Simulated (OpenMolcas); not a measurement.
# InClF2 (SMILES [F][In]([F])[Cl]), step by step, part 2 of 3

OpenMolcas 26.06.

## 5. An energy scan at SC-NEVPT2(2,2)/ANO-R1 (sfX2C, RICD fitting, pt2 variant SC-NEVPT2) (run 4)

File step4.inp:

```
* ClF2In NEVPT2
>>> COPY $CurrDir/step2.RasOrb $Project.RasOrb
>>> ForEach K in (1, 2, 3, 4, 5, 6, 7, 8, 9)

&GATEWAY
  Coord=$CurrDir/point$K.xyz
  Basis=ANO-R1
  Group=NoSym
  RICD

&SEWARD

&RASSCF
  FileOrb=$Project.RasOrb
  Spin=1
  Nactel=2 0 0
  Inactive=41
  Ras2=2
  OrbListing=Nothing
  OrbAppear=Compact

&CASPT2
  SC-NEVPT2
  Frozen=25
>>> EndDo
```

The run is started by

```console
$ export MOLCAS_MEM=1860
$ pymolcas step4.inp > step4.log
```

The log of the run:

```text
--- Start Module: gateway ---

                                              &GATEWAY

                       available to each process: 1.9 GB of memory, 1 thread

++    Symmetry information:
      ---------------------

                    Character Table for C1

                             E
                    a        1  x, y, xy, Rz, z, xz, Ry, yz, Rx, I
--

++    Basis set information:
      ----------------------

      Basis set label: F.ANO-R...3S2P1D.

      Electronic valence basis set:
      ------------------
      Associated Effective Charge   9.000000 au
      Associated Actual Charge      9.000000 au
      Nuclear Model: Finite nucleus - Gaussian distribution
        Gaussian exponent, Xi/bohr**(-2):  5.35469E+08

      Shell  nPrim  nBasis  Cartesian Spherical Contaminant
         s      13       3        X
         p       8       2        X
         d       4       1                 X

      Basis set label: IN.ANO-R...6S5P3D1F.

      Electronic valence basis set:
      ------------------
      Associated Effective Charge  49.000000 au
      Associated Actual Charge     49.000000 au
      Nuclear Model: Finite nucleus - Gaussian distribution
        Gaussian exponent, Xi/bohr**(-2):  1.95486E+08

      Shell  nPrim  nBasis  Cartesian Spherical Contaminant
         s      23       6        X
         p      18       5        X
         d      12       3                 X
         f       6       1                 X

      Basis set label: F.ANO-R...3S2P1D.

      Electronic valence basis set:
      ------------------
      Associated Effective Charge   9.000000 au
      Associated Actual Charge      9.000000 au
      Nuclear Model: Finite nucleus - Gaussian distribution
        Gaussian exponent, Xi/bohr**(-2):  5.35469E+08

      Shell  nPrim  nBasis  Cartesian Spherical Contaminant
         s      13       3        X
         p       8       2        X
         d       4       1                 X

      Basis set label: CL.ANO-R...4S3P1D.

      Electronic valence basis set:
      ------------------
      Associated Effective Charge  17.000000 au
      Associated Actual Charge     17.000000 au
      Nuclear Model: Finite nucleus - Gaussian distribution
        Gaussian exponent, Xi/bohr**(-2):  3.84638E+08

      Shell  nPrim  nBasis  Cartesian Spherical Contaminant
         s      17       4        X
         p      11       3        X
         d       7       1                 X
--

++    Molecular structure info:
      -------------------------

                    ************************************************
                    **** Cartesian Coordinates / bohr, angstrom ****
                    ************************************************

     Center  Label                x              y              z                     x              y              z
        1      F1               0.835841       1.374553       3.053210              0.442308       0.727382       1.615689
        2      IN2             -0.187446       0.136593      -0.205623             -0.099192       0.072282      -0.108811
        3      F3               1.295611      -3.038525      -1.164092              0.685608      -1.607918      -0.616011
        4      CL4             -2.666215       2.052809      -2.480832             -1.410900       1.086300      -1.312800

                    ***************************************
                    *    InterNuclear Distances / bohr    *
                    ***************************************

               1 F1            2 IN2           3 F3            4 CL4
    1 F1       0.000000
    2 IN2      3.633132        0.000000
    3 F3       6.121460        3.633111        0.000000
    4 CL4      6.584075        3.872048        6.584190        0.000000

                    *******************************************
                    *    InterNuclear Distances / angstrom    *
                    *******************************************

               1 F1            2 IN2           3 F3            4 CL4
    1 F1       0.000000
    2 IN2      1.922571        0.000000
    3 F3       3.239337        1.922559        0.000000
    4 CL4      3.484143        2.049000        3.484203        0.000000
--

            Nuclear Potential Energy            517.60556320 au

--- Stop Module: gateway /rc=_RC_ALL_IS_WELL_ ---
--- Module gateway spent 9 seconds ---

--- Start Module: seward ---

                                              &SEWARD

                       available to each process: 1.9 GB of memory, 1 thread

               SEWARD will generate:
                  Multipole Moment integrals up to order  2
                  Kinetic Energy integrals
                  Nuclear Attraction integrals (finite nuclei - Gaussian type)
                  One-Electron Hamiltonian integrals
                  Velocity integrals
                  Relativistic X2C integrals
                  Orbital angular momentum around ( -0.3954   0.2974  -0.3965 )
                  Velocity quadrupole around ( -0.3954   0.2974  -0.3965 )
                  Atomic mean-field integrals
                  RI decomposed two-electron repulsion integrals stored Cholesky style
                   - acCD auxiliary basis
                   - CD Threshold:   1.00E-04

                   Integrals are discarded if absolute value <: 1.00E-14
                   Integral cutoff threshold is set to       <: 1.00E-16

            Nuclear Potential Energy            517.60556320 au

      Basis set specifications :
      Symmetry species         a
      Basis functions           89

--- Stop Module: seward /rc=_RC_ALL_IS_WELL_ ---
--- Module seward spent 6 seconds ---

[... 89 lines left out ...]
                                         RASSCF iterations: Energy and convergence statistics
[... 23 lines left out ...]
      conf/sym  11     Coeff  Weight
[... 24 lines left out ...]
      Final state energy(ies):
[... 106 lines left out ...]
      Spin density orbitals for root   1 are written to the SPDORB.1 file
[... 93 lines left out ...]
      Reference energy:       -6538.4237365598
[... 16 lines left out ...]
      Total energy:           -6539.2966385689
[... 273 lines left out ...]
      Convergence after 12 iterations
[... 16 lines left out ...]
      Natural orbitals and occupation numbers for root  1
[... 23 lines left out ...]
::    RASSCF root number  1 Total energy:  -6538.45088238
[... 116 lines left out ...]
 ###    WARNING: User changed nr of frozen orbitals.                         ###
[... 84 lines left out ...]
      Total energy:           -6539.3215086790
[... 15 lines left out ...]
      Reference weight:           0.82810
[... 279 lines left out ...]
      Note: transformation to natural orbitals
[... 12 lines left out ...]
      *                                                    Final results                                                     *
[... 20 lines left out ...]
      Von Neumann Entropy (Root   1) =  0.11960
[... 162 lines left out ...]
      Imaginary shift                            0.00
[... 40 lines left out ...]
      Reference weight:           0.82404
[... 27 lines left out ...]
::    SC-NEVPT2 Root  1     Total energy:  -6539.31635758
[... 268 lines left out ...]
      printout of CI-coefficients larger than  0.05 for root  1
[... 12 lines left out ...]
++    Final optimization conditions:
[... 46 lines left out ...]
      Dipole Moment (debye):
[... 151 lines left out ...]
 Compute H0 matrices for state    1
[... 29 lines left out ...]
  FINAL SC-NEVPT2 RESULT:
[... 198 lines left out ...]
      Nuclear repulsion energy =  424.51350350
[... 91 lines left out ...]
      energy=   -6538.372840
[... 15 lines left out ...]
      RASSCF energy for state  1                  -6538.37283966
[... 117 lines left out ...]
      Natural orbitals for root   1 are written to the RASORB.1 file
[... 92 lines left out ...]
  FINAL PC-NEVPT2 RESULT:
[... 15 lines left out ...]
      Reference energy:       -6538.3728396625
[... 265 lines left out ...]
                                         RASSCF iterations: Energy and convergence statistics
[... 23 lines left out ...]
      conf/sym  11     Coeff  Weight
[... 24 lines left out ...]
      Final state energy(ies):
[... 108 lines left out ...]
      Spin density orbitals for root   1 are written to the SPDORB.1 file
[... 93 lines left out ...]
      Reference energy:       -6538.3483167277
[... 16 lines left out ...]
      Total energy:           -6539.2125980624
[... 273 lines left out ...]
      Convergence after 10 iterations
[... 16 lines left out ...]
      Natural orbitals and occupation numbers for root  1
[... 23 lines left out ...]
::    RASSCF root number  1 Total energy:  -6538.34102683
[... 117 lines left out ...]
 ###    WARNING: User changed nr of frozen orbitals.                         ###
[... 84 lines left out ...]
      Total energy:           -6539.2034142910
[... 15 lines left out ...]
      Reference weight:           0.82768
[... 279 lines left out ...]
      Note: transformation to natural orbitals
[... 12 lines left out ...]
      *                                                    Final results                                                     *
[... 20 lines left out ...]
      Von Neumann Entropy (Root   1) =  0.99719
[... 162 lines left out ...]
      Imaginary shift                            0.00
[... 40 lines left out ...]
      Reference weight:           0.82794
[... 27 lines left out ...]
::    SC-NEVPT2 Root  1     Total energy:  -6539.20143292
[... 270 lines left out ...]
      printout of CI-coefficients larger than  0.05 for root  1
[... 12 lines left out ...]
++    Final optimization conditions:
[... 46 lines left out ...]
      Dipole Moment (debye):
[... 56 lines left out ...]
      NBO located      1.000 non-bonded electrons on atom IN2
      NBO located      1.000 non-bonded electrons on atom IN2
      NBO located      1.000 non-bonded electrons on atom IN2
      NBO located      1.000 non-bonded electrons on atom IN2
      NBO located      1.000 non-bonded electrons on atom IN2
      NBO located      1.000 non-bonded electrons on atom F3
      NBO located      1.001 non-bonded electrons on atom CL4
      NBO located      1.000 non-bonded electrons on atom CL4
      NBO located      1.000 non-bonded electrons on atom CL4
      NBO located      1.000 non-bonded electrons on atom CL4
      NBO located      1.000 non-bonded electrons on atom CL4
      NBO located      1.000 non-bonded electrons on atom CL4
      The remaining   11.221 electrons are to be considered as diffuse
--

--

      Average orbitals are written to the RASORB file
      Natural orbitals for root   1 are written to the RASORB.1 file
      Spin density orbitals for root   1 are written to the SPDORB.1 file

--- Stop Module: rasscf /rc=_RC_ALL_IS_WELL_ ---
--- Module rasscf spent 4 seconds ---

--- Start Module: caspt2 ---

                                              &CASPT2

                       available to each process: 1.9 GB of memory, 1 thread

 ###############################################################################
 ###    WARNING: User changed nr of frozen orbitals.                         ###
 ###############################################################################

++    Wave function specifications:
      -----------------------------

      Number of closed shell electrons          32
      Number of electrons in active shells       2
      Max number of holes in RAS1 space          0
      Max number of electrons in RAS3 space      0
      Number of inactive orbitals               16
      Number of active orbitals                  2
      Number of secondary orbitals              46
      Spin quantum number                      0.0
      State symmetry                             1
      Number of CSFs                             3
      Number of CASSCF root(s) available         1
      NEVPT2 state passed to geometry opt.       1
      A file JOBMIX will be created
      This is a CASSCF or RASSCF reference function
--

++    Orbital specifications:
      -----------------------

      Symmetry species                           1
                                                 a
      Frozen orbitals                           25
      Inactive orbitals                         16
      Active orbitals                            2
      Secondary orbitals                        46
      Deleted orbitals                           0
      Number of basis functions                 89
--

++    NEVPT2 specifications:
      ----------------------

      Type of calculation                        SS-NEVPT2
      Internal contraction for energies          partially and strongly contracted
                                                 (PC-NEVPT2 and SC-NEVPT2)
      Denominator threshold for SC-NEVPT2        1.00E-09
      Fock operator                              state-specific
      0th-order Hamiltonian                      DYALL
      IPEA shift                                 0.00
      Real shift                                 0.00
      Imaginary shift                            0.00
      The input orbitals will be transformed to quasi-canonical
--

--------------------------------------------------------------------------------
 Estimated memory requirements:
  POLY3 :                   250070
  RHS:                      560416
  SIGMA :                   544032
  PRPCTL:                        0
 Available workspace:    232487458

++ NEVPT2 computation for group   1

********************************************************************************
 Multi-State initialization phase begins for group   1
--------------------------------------------------------------------------------
********************************************************************************
 Compute H0 matrices for state    1
--------------------------------------------------------------------------------
--------------------------------------------------------------------------------
 H0 matrices have been computed.

********************************************************************************
  NEVPT2 EQUATION SOLUTION
--------------------------------------------------------------------------------

  Total nr of NEVPT2 parameters:
   Before reduction:      373670
   After  reduction:      366765

 Variance of |WF0>:       4.3257933199
-----------------------------------------------------------------------------------------------------------------------------

  FINAL PC-NEVPT2 RESULT:

      Reference energy:       -6538.3397332924
      E2 (Non-variational):      -0.8613563892
      E2 (Variational):          -0.8613563892
      Total energy:           -6539.2010896816
      Residual norm:              0.0000000000
      Reference weight:           0.82802

      Contributions to the PC-NEVPT2 correlation energy
      Active & Virtual Only:         -0.0000025366
      One Inactive Excited:          -0.0723856254
      Two Inactive Excited:          -0.7889682273

  FINAL SC-NEVPT2 RESULT:

      Reference energy:       -6538.3397332924
      E2 (Non-variational):      -0.8613561132
      E2 (Variational):          -0.8613561132
      Total energy:           -6539.2010894056
      Residual norm:              0.0000000000
      Reference weight:           0.82802

      Contributions to the SC-NEVPT2 correlation energy
      Active & Virtual only:         -0.0000025413
      One Inactive Excited:          -0.0723853549
      Two Inactive Excited:          -0.7889682171

   (Skip denominator check etc. with SC-NEVPT2 wavefunction)

   (Skipping property calculation,
    use PROP keyword to activate)
--

  Total SC-NEVPT2 energies:
::    SC-NEVPT2 Root  1     Total energy:  -6539.20108941

  A NEW JOBIPH FILE NAMED 'JOBMIX' IS PREPARED.
********************************************************************************
--- Stop Module: caspt2 /rc=_RC_ALL_IS_WELL_ ---
--- Module caspt2 spent 1 second ---

>>> END FOREACH

.##################.
.# Happy landing! #.
.##################.

    Timing: Wall=237.54 User=214.14 System=22.06
```

Wall time 4 min (1 thread of AMD EPYC 7R43 (Zen 3), shared host); peak memory 0.29 GiB.

The scan, from its lowest point:

```csv
Cl4–In2 (Å),energy (kJ/mol)
2.049,65.0
2.277,0.0
2.505,13.2
2.846,101.4
3.301,211.4
3.871,285.6
4.554,309.8
5.465,314.9
6.831,315.8
```

(Part 2 of 3 ends here.)
